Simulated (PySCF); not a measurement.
# ClGeH2 (SMILES [Cl][GeH2]) at RPA/STO-3G

What is the vertical ionisation energy of ClGeH2 at RPA/STO-3G? 

The calculation is run with PySCF 2.14.0.

### Step 1. The structure to begin with

ClGeH2: 4 atoms, total charge 0, spin state doublet. SMILES: `[Cl][GeH2]`. Geometry: relaxed at PBE0-D4/def2-TZVP.

Bond lengths: Cl1–Ge2 2.156 Å, Ge2–H3 1.546 Å, Ge2–H4 1.546 Å. Angles: Cl1–Ge2–H3 106.8°, Cl1–Ge2–H4 106.8°, H3–Ge2–H4 112.3°.

### Step 2. The energy at RPA/STO-3G

input.py

```python
from pyscf import gto
from pyscf.gw.urpa import URPA

molecule = gto.M(
    atom='''
Cl    -2.953453     0.576744     1.877443
Ge     0.201634    -0.852455    -0.267585
H      0.137383     0.490573    -2.861423
H      2.614247    -0.214862     1.251566
''',
    basis='sto-3g',
    unit='bohr',
    spin=1,
    max_memory=1860,
    verbose=3,
)

hf = molecule.UHF()
hf.conv_tol = 1e-10
hf.kernel()
if not hf.converged:
    hf = hf.newton().run(hf.mo_coeff, hf.mo_occ)

rpa = URPA(hf, frozen=14)
rpa.kernel()
e_exx = hf.e_tot
e_final = e_exx + rpa.e_corr
print('E = %.10f Eh' % e_final)
```

Command:

```sh
OMP_NUM_THREADS=1 python input.py
```

The log of the run:

```text
converged SCF energy = -2507.50633639436  <S^2> = 0.75158583  2S+1 = 2.0015852
E(URPA) = -2509.04329778917  E_corr = -0.0521743188819437  E_hf = -2508.99112347029
E = -2507.5585107132 Eh
```

It took 0.78 s on 1 thread of Arm Neoverse V2, shared host; peak memory 0.12 GiB.

### Step 3. The singlet cation at the same level

job.py

```python
from pyscf import gto
from pyscf.gw.rpa import RPA

mol = gto.M(
    atom='''
Cl    -2.953453     0.576744     1.877443
Ge     0.201634    -0.852455    -0.267585
H      0.137383     0.490573    -2.861423
H      2.614247    -0.214862     1.251566
''',
    unit='bohr',
    spin=0,
    verbose=3,
    charge=1,
    max_memory=1860,
    basis='sto-3g',
)

mf = mol.RHF()
mf.conv_tol = 1e-10
mf.kernel()
if not mf.converged:
    mf = mf.newton().run(mf.mo_coeff, mf.mo_occ)

rpa = RPA(mf, frozen=14)
rpa.kernel()
e_exx = mf.e_tot
e_tot = e_exx + rpa.e_corr
print('Final energy', e_tot)
```

Command:

```sh
OMP_NUM_THREADS=1 python job.py
```

The log of the run:

```text
converged SCF energy = -2507.24659340873
E(RPA) = -2508.80257337834  E_corr = -0.0672876780090706  E_hf = -2508.73528570033
Final energy -2507.3138810867367
```

Run time: 0.76 s. Hardware: 1 thread of Arm Neoverse V2, shared host; peak memory 0.12 GiB.

### Step 4. Summary of results

Level: RPA/STO-3G, 14 core orbitals frozen.

| quantity | value |
| --- | --- |
| doublet ClGeH2: total energy | -2507.55851 Eh |
| doublet ClGeH2: dipole moment (Hartree–Fock density) | 3.22 D |
| doublet ClGeH2: HOMO energy (Hartree–Fock orbitals) (highest over α and β) | -7.45 eV |
| doublet ClGeH2: LUMO energy (Hartree–Fock orbitals) (lowest over α and β) | 3.96 eV |
| doublet ClGeH2: RPA correlation energy (valence) | -52.2 mEh |
| doublet ClGeH2: ⟨S²⟩ | 0.752 |
| singlet cation: total energy | -2507.31388 Eh |
| singlet cation: HOMO energy (Hartree–Fock orbitals) | -17.16 eV |
| singlet cation: LUMO energy (Hartree–Fock orbitals) | -6.50 eV |
| singlet cation: HOMO–LUMO gap (Hartree–Fock orbitals) | 10.66 eV |
| singlet cation: RPA correlation energy (valence) | -67.3 mEh |
| vertical ionisation energy (to the singlet cation) | 6.657 eV |

What this shows: The vertical ionisation energy comes to 6.66 eV (642 kJ/mol).
